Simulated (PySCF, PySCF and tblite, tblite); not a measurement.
# C6H8F6: conformers and averaged spectra, part 4 of 4

PySCF and tblite. Atoms count from 0.

## 13. Shieldings, conformer 7: PBE0/6-31G*

The job: settings as JSON, then the geometry in Å.

```
{"job": {"xc": "PBE0", "basis": "6-31G*", "kind": "nmr", "pop": false}, "charge": 0, "multiplicity": 1}
F      3.081644     1.667878    -1.046889
C      2.676717     0.579088    -0.378268
F      3.025380    -0.479909    -1.128102
F      3.423666     0.514946     0.734920
C      1.192156     0.606766    -0.080965
C      0.778065    -0.648340     0.688766
C     -0.701718    -0.655703     1.070942
C     -1.647024    -0.799279    -0.134152
C     -2.442418     0.464034    -0.395593
F     -3.261020     0.326894    -1.449738
F     -3.213500     0.805200     0.647361
F     -1.667977     1.530485    -0.654136
H      0.986895     1.506884     0.500749
H      0.673547     0.687663    -1.036860
H      1.370094    -0.706104     1.604254
H      1.004517    -1.532920     0.089682
H     -0.938765     0.259299     1.616677
H     -0.868433    -1.490225     1.751640
H     -1.096535    -1.036585    -1.045615
H     -2.380439    -1.589395     0.033387
```

What it wrote:

```text
coarse grid: 17992 points
cycle   1  E = -831.4431670494  dE =  1.811e+00  |g| = 1.238e+00  |ddm| = 4.075e+00
cycle   2  E = -831.2000107478  dE =  2.432e-01  |g| = 1.779e+00  |ddm| = 1.709e+00
cycle   3  E = -831.7109882467  dE = -5.110e-01  |g| = 7.403e-02  |ddm| = 1.026e+00
cycle   4  E = -831.7119368800  dE = -9.486e-04  |g| = 4.016e-02  |ddm| = 9.770e-02
cycle   5  E = -831.7123252185  dE = -3.883e-04  |g| = 5.365e-03  |ddm| = 3.978e-02
cycle   6  E = -831.7123314662  dE = -6.248e-06  |g| = 1.301e-03  |ddm| = 6.676e-03
final grid: 179848 points
cycle   7  E = -831.7004769172  dE = -5.861e-05  |g| = 1.237e-02  |ddm| = 3.278e-02
cycle   8  E = -831.7004562612  dE =  2.066e-05  |g| = 1.661e-02  |ddm| = 2.245e-02
cycle   9  E = -831.7005083906  dE = -5.213e-05  |g| = 8.059e-04  |ddm| = 1.217e-02
cycle  10  E = -831.7005085179  dE = -1.273e-07  |g| = 2.921e-04  |ddm| = 8.613e-04
cycle  11  E = -831.7005085349  dE = -1.700e-08  |g| = 5.590e-05  |ddm| = 2.661e-04
cycle  12  E = -831.7005085356  dE = -6.899e-10  |g| = 1.170e-05  |ddm| = 6.551e-05
converged SCF energy = -831.7005085356

GIAO shielding tensors (ppm)
atom      isotropic    diamagn.    paramagn.     s11        s22        s33       span
  0 F      274.707     470.051    -195.344    192.798    276.692    354.632    161.834
  1 C       68.194     245.391    -177.197     64.456     66.533     73.594      9.138
  2 F      282.556     474.430    -191.874    200.326    290.245    357.097    156.771
  3 F      283.122     471.924    -188.802    200.649    291.567    357.149    156.500
  4 C      161.048     251.383     -90.336    142.974    157.169    183.000     40.027
  5 C      170.147     245.615     -75.468    163.226    164.326    182.889     19.663
  6 C      174.969     245.389     -70.420    167.855    173.378    183.674     15.819
  7 C      162.001     250.252     -88.251    144.613    161.771    179.619     35.006
  8 C       67.988     241.491    -173.503     64.826     65.863     73.276      8.451
  9 F      275.209     468.500    -193.291    193.797    278.100    353.730    159.934
 10 F      278.659     470.950    -192.291    202.137    278.679    355.162    153.025
 11 F      278.540     479.330    -200.790    209.379    277.824    348.419    139.040
 12 H       30.540      31.952      -1.412     26.191     31.673     33.756      7.565
 13 H       30.142      33.006      -2.865     25.141     31.247     34.037      8.895
 14 H       30.463      31.289      -0.827     24.325     31.093     35.970     11.645
 15 H       30.815      31.774      -0.959     25.685     31.548     35.213      9.528
 16 H       30.838      31.784      -0.945     26.643     31.246     34.626      7.983
 17 H       30.489      30.559      -0.070     24.365     29.886     37.215     12.851
 18 H       30.658      31.916      -1.257     27.002     31.580     33.392      6.390
 19 H       30.115      29.099       1.016     25.462     29.601     35.280      9.818
```

Run time: 98 s. Hardware: 1 thread of Intel Xeon at 2.50GHz, shared host; peak memory 0.87 GiB.

Key values: HOMO -9.68 eV, LUMO 2.37 eV; dipole 2.30 D.

## 14. Shieldings, conformer 8: PBE0/6-31G*

The job: settings as JSON, then the geometry in Å.

```
{"job": {"xc": "PBE0", "basis": "6-31G*", "kind": "nmr", "pop": false}, "charge": 0, "multiplicity": 1}
F      3.308167     0.382593     1.276860
C      2.332124     0.426199     0.356628
F      1.785913     1.651842     0.455165
F      2.934021     0.378462    -0.840492
C      1.324774    -0.689156     0.558506
C      0.418316    -0.912931    -0.655310
C     -0.407462     0.301895    -1.087371
C     -1.328348     0.882522    -0.010505
C     -2.338752    -0.118029     0.516013
F     -3.326384     0.487451     1.193685
F     -2.924732    -0.831904    -0.455906
F     -1.800316    -1.010642     1.366602
H      1.895477    -1.599424     0.751954
H      0.747534    -0.457109     1.454280
H     -0.243707    -1.747623    -0.422819
H      1.037475    -1.211974    -1.503316
H     -1.015677     0.002468    -1.943138
H      0.255239     1.101182    -1.420373
H     -0.762262     1.262186     0.840834
H     -1.896549     1.712671    -0.434331
```

What it wrote:

```text
coarse grid: 17992 points
cycle   1  E = -831.4483019935  dE =  1.811e+00  |g| = 1.234e+00  |ddm| = 4.078e+00
cycle   2  E = -831.2087178712  dE =  2.396e-01  |g| = 1.771e+00  |ddm| = 1.702e+00
cycle   3  E = -831.7148352308  dE = -5.061e-01  |g| = 7.916e-02  |ddm| = 1.021e+00
cycle   4  E = -831.7159395434  dE = -1.104e-03  |g| = 4.236e-02  |ddm| = 1.066e-01
cycle   5  E = -831.7163728740  dE = -4.333e-04  |g| = 4.802e-03  |ddm| = 4.192e-02
cycle   6  E = -831.7163776995  dE = -4.826e-06  |g| = 1.442e-03  |ddm| = 6.098e-03
final grid: 179848 points
cycle   7  E = -831.7033470833  dE = -6.846e-05  |g| = 1.238e-02  |ddm| = 3.374e-02
cycle   8  E = -831.7033248180  dE =  2.227e-05  |g| = 1.689e-02  |ddm| = 2.268e-02
cycle   9  E = -831.7033788546  dE = -5.404e-05  |g| = 8.280e-04  |ddm| = 1.242e-02
cycle  10  E = -831.7033789892  dE = -1.345e-07  |g| = 3.130e-04  |ddm| = 8.951e-04
cycle  11  E = -831.7033790083  dE = -1.910e-08  |g| = 6.053e-05  |ddm| = 2.739e-04
cycle  12  E = -831.7033790090  dE = -7.340e-10  |g| = 1.563e-05  |ddm| = 6.839e-05
converged SCF energy = -831.7033790090

GIAO shielding tensors (ppm)
atom      isotropic    diamagn.    paramagn.     s11        s22        s33       span
  0 F      268.659     468.131    -199.472    187.268    264.212    354.496    167.229
  1 C       68.215     241.955    -173.740     64.643     66.230     73.772      9.129
  2 F      272.958     477.961    -205.002    191.287    273.746    353.842    162.555
  3 F      284.521     473.402    -188.881    200.148    298.834    354.581    154.433
  4 C      165.437     250.395     -84.958    148.503    161.369    186.440     37.938
  5 C      175.155     245.873     -70.718    168.171    174.907    182.388     14.217
  6 C      175.160     245.875     -70.716    168.200    174.887    182.392     14.192
  7 C      165.443     250.398     -84.955    148.516    161.359    186.454     37.937
  8 C       68.227     241.957    -173.730     64.658     66.239     73.783      9.125
  9 F      268.677     468.125    -199.448    187.310    264.225    354.497    167.188
 10 F      284.532     473.413    -188.882    200.184    298.844    354.567    154.382
 11 F      272.935     477.956    -205.021    191.249    273.692    353.863    162.613
 12 H       30.351      29.625       0.726     25.439     29.786     35.829     10.390
 13 H       30.016      32.004      -1.988     26.012     30.916     33.121      7.109
 14 H       30.482      31.739      -1.258     26.166     30.041     35.238      9.073
 15 H       30.453      31.156      -0.703     25.668     29.162     36.529     10.862
 16 H       30.453      31.156      -0.703     25.670     29.161     36.526     10.856
 17 H       30.483      31.741      -1.258     26.169     30.039     35.240      9.071
 18 H       30.016      32.007      -1.991     26.012     30.913     33.122      7.110
 19 H       30.352      29.627       0.725     25.437     29.788     35.831     10.393
```

Run time: 98 s. Hardware: 1 thread of Intel Xeon at 2.50GHz, shared host; peak memory 0.88 GiB.

This run: HOMO -9.57 eV, LUMO 2.40 eV; dipole 0.82 D.

## 15. Shieldings, conformer 9: PBE0/6-31G*

The job: settings as JSON, then the geometry in Å.

```
{"job": {"xc": "PBE0", "basis": "6-31G*", "kind": "nmr", "pop": false}, "charge": 0, "multiplicity": 1}
F      2.903780     0.664764     2.160747
C      2.537373     0.405723     0.897170
F      2.714122     1.540989     0.205877
F      3.434869    -0.471584     0.415624
C      1.117694    -0.114962     0.810294
C      0.729237    -0.363062    -0.649756
C     -0.634966    -1.043889    -0.812098
C     -1.820189    -0.088994    -0.982160
C     -2.155960     0.725015     0.252763
F     -1.343202     1.779684     0.425952
F     -3.400368     1.223239     0.185606
F     -2.094374     0.009526     1.386484
H      1.075642    -1.042171     1.385033
H      0.478314     0.625052     1.289602
H      1.491470    -1.007683    -1.092259
H      0.741909     0.583727    -1.192743
H     -0.821355    -1.703685     0.036808
H     -0.607679    -1.663429    -1.709174
H     -1.635766     0.618008    -1.793244
H     -2.715698    -0.665588    -1.223561
```

What it wrote:

```text
coarse grid: 17992 points
cycle   1  E = -831.4445396780  dE =  1.812e+00  |g| = 1.236e+00  |ddm| = 4.069e+00
cycle   2  E = -831.2041855748  dE =  2.404e-01  |g| = 1.773e+00  |ddm| = 1.703e+00
cycle   3  E = -831.7115591355  dE = -5.074e-01  |g| = 7.721e-02  |ddm| = 1.024e+00
cycle   4  E = -831.7126194273  dE = -1.060e-03  |g| = 4.066e-02  |ddm| = 1.022e-01
cycle   5  E = -831.7130190400  dE = -3.996e-04  |g| = 4.921e-03  |ddm| = 3.967e-02
cycle   6  E = -831.7130240773  dE = -5.037e-06  |g| = 1.428e-03  |ddm| = 6.083e-03
final grid: 179848 points
cycle   7  E = -831.7003974268  dE = -5.478e-05  |g| = 1.207e-02  |ddm| = 3.191e-02
cycle   8  E = -831.7003770701  dE =  2.036e-05  |g| = 1.631e-02  |ddm| = 2.208e-02
cycle   9  E = -831.7004274958  dE = -5.043e-05  |g| = 7.884e-04  |ddm| = 1.198e-02
cycle  10  E = -831.7004276167  dE = -1.209e-07  |g| = 2.868e-04  |ddm| = 8.295e-04
cycle  11  E = -831.7004276329  dE = -1.622e-08  |g| = 5.113e-05  |ddm| = 2.524e-04
cycle  12  E = -831.7004276334  dE = -5.268e-10  |g| = 1.346e-05  |ddm| = 5.677e-05
converged SCF energy = -831.7004276334

GIAO shielding tensors (ppm)
atom      isotropic    diamagn.    paramagn.     s11        s22        s33       span
  0 F      274.826     469.574    -194.748    192.834    276.452    355.192    162.358
  1 C       68.375     245.029    -176.654     65.020     66.355     73.748      8.728
  2 F      283.113     475.482    -192.370    202.224    292.439    354.674    152.451
  3 F      284.097     472.187    -188.090    200.409    290.750    361.131    160.721
  4 C      159.464     251.471     -92.008    139.250    156.059    183.082     43.832
  5 C      172.281     246.456     -74.175    160.006    171.080    185.758     25.751
  6 C      173.105     245.327     -72.222    165.189    170.145    183.980     18.791
  7 C      159.573     248.002     -88.429    149.425    157.746    171.547     22.123
  8 C       68.341     238.743    -170.402     64.321     68.346     72.355      8.034
  9 F      270.664     477.969    -207.305    186.140    274.931    350.921    164.782
 10 F      269.712     466.334    -196.621    189.650    266.467    353.019    163.369
 11 F      279.151     476.724    -197.573    194.762    300.097    342.594    147.832
 12 H       30.624      31.636      -1.013     26.516     31.256     34.099      7.583
 13 H       29.712      32.810      -3.097     24.194     30.279     34.664     10.470
 14 H       30.367      31.820      -1.453     23.856     31.533     35.710     11.854
 15 H       30.717      32.603      -1.886     26.575     31.634     33.941      7.366
 16 H       30.731      31.461      -0.730     27.524     29.901     34.767      7.243
 17 H       30.593      30.512       0.081     24.448     30.015     37.317     12.869
 18 H       30.344      29.666       0.678     27.083     29.441     34.508      7.425
 19 H       30.222      28.226       1.996     25.242     29.726     35.698     10.455
```

Run time: 95 s. Hardware: 1 thread of Intel Xeon at 2.50GHz, shared host; peak memory 0.88 GiB.

This run: HOMO -9.59 eV, LUMO 2.33 eV; dipole 3.15 D.

## 16. Shieldings, conformer 10: PBE0/6-31G*

The job: settings as JSON, then the geometry in Å.

```
{"job": {"xc": "PBE0", "basis": "6-31G*", "kind": "nmr", "pop": false}, "charge": 0, "multiplicity": 1}
F     -1.573744     1.328882    -1.365409
C     -2.096372     0.945683    -0.187795
F     -1.511728     1.708707     0.747825
F     -3.388862     1.306146    -0.220789
C     -1.942119    -0.539017     0.076945
C     -0.510106    -0.965191     0.414576
C      0.482749    -0.786195    -0.744532
C      1.332750     0.485860    -0.649681
C      2.505269     0.322917     0.297520
F      3.290809     1.410661     0.303086
F      2.139160     0.115530     1.572089
F      3.293480    -0.712161    -0.036945
H     -2.602082    -0.775993     0.913833
H     -2.304829    -1.062739    -0.809776
H     -0.552221    -2.019319     0.689463
H     -0.171945    -0.415333     1.292843
H     -0.060939    -0.763956    -1.689429
H      1.156664    -1.643753    -0.780108
H      1.756754     0.728160    -1.625765
H      0.752163     1.341792    -0.306082
```

What it wrote:

```text
coarse grid: 17992 points
cycle   1  E = -831.4452635029  dE =  1.809e+00  |g| = 1.233e+00  |ddm| = 4.071e+00
cycle   2  E = -831.2074698444  dE =  2.378e-01  |g| = 1.767e+00  |ddm| = 1.697e+00
cycle   3  E = -831.7109721519  dE = -5.035e-01  |g| = 7.904e-02  |ddm| = 1.017e+00
cycle   4  E = -831.7120981363  dE = -1.126e-03  |g| = 4.117e-02  |ddm| = 1.061e-01
cycle   5  E = -831.7125095890  dE = -4.115e-04  |g| = 4.767e-03  |ddm| = 4.050e-02
cycle   6  E = -831.7125142447  dE = -4.656e-06  |g| = 1.541e-03  |ddm| = 6.084e-03
final grid: 179848 points
cycle   7  E = -831.7001426427  dE = -6.003e-05  |g| = 1.171e-02  |ddm| = 3.055e-02
cycle   8  E = -831.7001230932  dE =  1.955e-05  |g| = 1.593e-02  |ddm| = 2.131e-02
cycle   9  E = -831.7001708958  dE = -4.780e-05  |g| = 7.767e-04  |ddm| = 1.158e-02
cycle  10  E = -831.7001710139  dE = -1.181e-07  |g| = 2.896e-04  |ddm| = 8.391e-04
cycle  11  E = -831.7001710304  dE = -1.655e-08  |g| = 5.639e-05  |ddm| = 2.621e-04
cycle  12  E = -831.7001710311  dE = -6.357e-10  |g| = 1.428e-05  |ddm| = 6.098e-05
converged SCF energy = -831.7001710311

GIAO shielding tensors (ppm)
atom      isotropic    diamagn.    paramagn.     s11        s22        s33       span
  0 F      272.314     477.077    -204.763    189.548    278.646    348.748    159.200
  1 C       68.042     239.266    -171.223     64.037     67.542     72.547      8.511
  2 F      280.208     477.577    -197.369    192.580    299.822    348.223    155.643
  3 F      269.725     466.330    -196.605    188.121    268.134    352.919    164.799
  4 C      160.015     248.561     -88.546    150.925    158.730    170.391     19.466
  5 C      174.574     246.849     -72.275    166.459    170.563    186.700     20.241
  6 C      173.586     246.069     -72.482    161.175    174.129    185.455     24.280
  7 C      162.131     250.493     -88.362    153.193    157.901    175.301     22.108
  8 C       67.535     243.243    -175.708     63.746     65.297     73.561      9.815
  9 F      271.903     469.045    -197.142    189.475    272.606    353.630    164.155
 10 F      280.955     477.447    -196.491    203.554    286.539    352.773    149.220
 11 F      283.701     471.929    -188.228    199.913    290.922    360.268    160.355
 12 H       30.297      28.747       1.550     25.541     29.517     35.832     10.291
 13 H       30.487      29.481       1.007     26.783     29.667     35.012      8.229
 14 H       30.738      31.279      -0.541     24.796     30.193     37.226     12.430
 15 H       30.224      32.444      -2.220     25.718     30.812     34.142      8.424
 16 H       30.828      32.016      -1.189     26.944     30.293     35.246      8.303
 17 H       30.301      31.587      -1.286     25.286     29.974     35.644     10.357
 18 H       30.434      30.018       0.416     25.756     29.975     35.572      9.816
 19 H       30.066      32.493      -2.428     25.007     30.453     34.737      9.730
```

It took 97 s on 1 thread of Intel Xeon at 2.50GHz, shared host; peak memory 0.88 GiB.

In short: HOMO -9.57 eV, LUMO 2.41 eV; dipole 2.51 D.

## 17. Boltzmann average: properties at PBE0/6-31G*

The job: settings as JSON, then the geometry in Å.

```
{"job": {"study": "conf", "smiles": "FC(F)(F)CCCCC(F)(F)F", "search": {"seed": 3893, "n_embed": 150, "ff_keep": 22, "window": 3.0, "nmax": 10, "temps": [250, 273.15, 298.15, 323.15, 373.15], "t_ref": 298.15, "order": 0.0005}, "level": {"nmr": {"xc": "PBE0", "basis": "6-31G*"}}, "kind": "conf"}, "charge": 0, "multiplicity": 1}
F     -4.037836    -0.228476     0.774322
C     -2.871637     0.399756     0.553012
F     -3.113017     1.325481    -0.388074
F     -2.578082     1.065891     1.677434
C     -1.778790    -0.566521     0.144588
C     -0.464308     0.169666    -0.116180
C      0.621496    -0.807658    -0.564418
C      1.928647    -0.114885    -0.954241
C      2.659898     0.491796     0.229457
F      2.759928    -0.355619     1.264325
F      3.914804     0.839610    -0.099546
F      2.076569     1.602640     0.702008
H     -1.664833    -1.293540     0.950592
H     -2.121120    -1.084890    -0.753257
H     -0.160561     0.684901     0.795811
H     -0.621911     0.922209    -0.891778
H      0.266056    -1.361172    -1.435507
H      0.819684    -1.528358     0.231149
H      2.612476    -0.837573    -1.403660
H      1.747388     0.687421    -1.671730
```

What it wrote:

```text
conformer  sym    E(xTB)   E(DFT)   G(298.15 K)  weight  dipole/D
    1     C2h     0.000    0.361    0.101   0.2280    0.005
    2     C1      0.718    0.872    0.000   0.2704    2.959
    3     C2      0.422    0.985    0.461   0.1242    0.080
    4     Ci      0.653    1.137    0.806   0.0694    0.002
    5     C1      0.985    0.876    0.525   0.1114    2.936
    6     C2      1.040    1.171    1.048   0.0461    2.885
    7     C1      1.688    2.319    1.709   0.0151    2.296
    8     C2      0.563    0.000    0.522   0.1121    0.816
    9     C1      1.754    2.243    1.702   0.0153    3.147
   10     C1      1.972    2.224    2.085   0.0080    2.514

mean shielding (ppm) by class
class atoms           250 K   273.15 K   298.15 K   323.15 K   373.15 K
  0 F  0,2,3        278.027    277.988    277.951    277.918    277.863
  1 C  1,8           68.423     68.419     68.414      68.41     68.401
  2 C  4,7          161.125    161.117    161.111    161.106      161.1
  3 C  5,6          172.144    172.146    172.151    172.158    172.174
  4 H  12,13,18      30.385     30.386     30.387     30.388     30.388
  5 H  14,15,16      30.604     30.602       30.6     30.598     30.595
```

The search (ETKDG and KDG, MMFF94s, GFN2-xTB) embedded 150 structures, kept 11 distinct ones after the force field and 11 after xTB; 10 were carried on (window 3.0 kcal/mol at the search's own energies). Energies: PBE0/6-31G* with D3(BJ).

The conformers at 298 K:

| no. | group | mirror pair | ΔE xTB | ΔE DFT | ΔG | weight (%) | μ (D) | C1–C4–C5–C6 (°) | C4–C5–C6–C7 (°) | C5–C6–C7–C8 (°) | A, B, C (GHz) |
| --- | --- | --- | --- | --- | --- | --- | --- | --- | --- | --- | --- |
| 1 | C2h | no | 0.00 | 0.36 | 0.10 | 22.8 | 0.01 | 180 | -180 | 180 | 2.60, 0.26, 0.26 |
| 2 | C1 | yes | 0.72 | 0.87 | 0.00 | 27.0 | 2.96 | -178 | 175 | 70 | 2.16, 0.33, 0.32 |
| 3 | C2 | yes | 0.42 | 0.98 | 0.46 | 12.4 | 0.08 | 176 | 68 | 175 | 2.31, 0.28, 0.28 |
| 4 | Ci | no | 0.65 | 1.14 | 0.81 | 6.9 | 0.00 | -70 | 180 | 69 | 2.41, 0.33, 0.33 |
| 5 | C1 | yes | 0.98 | 0.88 | 0.53 | 11.1 | 2.94 | 60 | 60 | 168 | 1.90, 0.39, 0.37 |
| 6 | C2 | yes | 1.04 | 1.17 | 1.05 | 4.6 | 2.88 | -65 | -165 | -65 | 2.13, 0.38, 0.37 |
| 7 | C1 | yes | 1.69 | 2.32 | 1.71 | 1.5 | 2.30 | 178 | 69 | -111 | 1.87, 0.37, 0.35 |
| 8 | C2 | yes | 0.56 | 0.00 | 0.52 | 11.2 | 0.82 | -59 | -58 | -59 | 1.97, 0.43, 0.42 |
| 9 | C1 | yes | 1.75 | 2.24 | 1.70 | 1.5 | 3.15 | 173 | 92 | -68 | 1.78, 0.43, 0.40 |
| 10 | C1 | yes | 1.97 | 2.22 | 2.08 | 0.8 | 2.51 | -66 | 99 | 81 | 1.88, 0.44, 0.42 |

Energies in kcal/mol. ΔG holds xTB vibrations and rotation, symmetry numbers and mirror pairs.

Weights (%) by temperature:

| no. | 250 K | 273 K | 298 K | 323 K | 373 K |
| --- | --- | --- | --- | --- | --- |
| 2 | 26.1 | 26.7 | 27.0 | 27.2 | 27.3 |
| 1 | 26.7 | 24.6 | 22.8 | 21.3 | 18.8 |
| 3 | 11.7 | 12.1 | 12.4 | 12.7 | 12.9 |
| 8 | 13.2 | 12.2 | 11.2 | 10.4 | 9.2 |
| 5 | 10.2 | 10.7 | 11.1 | 11.5 | 12.0 |
| 4 | 5.9 | 6.5 | 6.9 | 7.3 | 8.0 |

How the weights hang on the way they are made:

| scheme | 2 | 1 | 3 | 8 | 5 | 4 | mean μ (D) |
| --- | --- | --- | --- | --- | --- | --- | --- |
| DFT free energy | 27 | 23 | 12 | 11 | 11 | 7 | 1.47 |
| DFT energy, symmetry counted | 16 | 10 | 7 | 36 | 16 | 5 | 1.53 |
| DFT energy alone | 9 | 21 | 7 | 39 | 9 | 6 | 1.08 |
| xTB energy, symmetry counted | 19 | 16 | 16 | 12 | 12 | 11 | 1.43 |
| xTB free energy | 23 | 27 | 21 | 3 | 6 | 10 | 1.16 |
| lowest conformer only | 100 | 0 | 0 | 0 | 0 | 0 | 2.96 |
| equal weights | 10 | 10 | 10 | 10 | 10 | 10 | 1.76 |
| conformers found from three starts alone | 0 | 0 | 41 | 0 | 37 | 23 | 1.11 |

Shifts against references run at the same level (19F CFCl3 192.5, 13C TMS 196.4, 1H TMS 32.41 ppm of shielding), by class of atoms, at 298 K:

| atoms | environment | no. 2 | no. 1 | no. 3 | average |
| --- | --- | --- | --- | --- | --- |
| C1, C8 | CF3 carbon | 127.9 | 127.8 | 128.1 | 128.0 |
| C4, C7 | sp3 CH2 | 36.4 | 37.1 | 35.2 | 35.3 |
| C5, C6 | sp3 CH2 | 25.1 | 25.6 | 24.2 | 24.2 |
| H12, H13, H18, H19 | hydrogen on an sp3 CH2 | 2.00 | 1.99 | 1.91 | 2.02 |
| H14, H15, H16, H17 | hydrogen on an sp3 CH2 | 1.79 | 1.69 | 1.82 | 1.81 |
| F0, F2, F3 and 3 more | fluorine of a CF3 group | -85.2 | -87.5 | -87.4 | -85.4 |

Effective distances for nuclear Overhauser effects, ⟨r⁻⁶⟩^(−1/6) over all pairs of two classes (Å): H12···H14 2.75.

## 18. Outcome

What follows sums up all 4 parts.

```
                         quantity                                                 value
                       conformers  10; the first in weight is no. 2 (C1), 27 % at 298 K
          root-mean-square dipole                                                2.02 D
averaged 13C shifts (PBE0/6-31G*)                                 128.0, 35.3, 24.2 ppm
 averaged 1H shifts (PBE0/6-31G*)                                        2.02, 1.81 ppm
averaged 19F shifts (PBE0/6-31G*)                                             -85.4 ppm
```

**Reading.** At 298 K conformer 2 holds 27 % of the ensemble (26 % at 250 K, 27 % at 373 K). It is not the lowest in DFT energy (no. 8 is): thermal terms and symmetry numbers together favour it. xTB puts no. 1 lowest, DFT no. 8. Among conformers over 5 %, C4, C7 differ by 6.1 ppm, while the average moves by 0.0 ppm from 250 to 373 K.
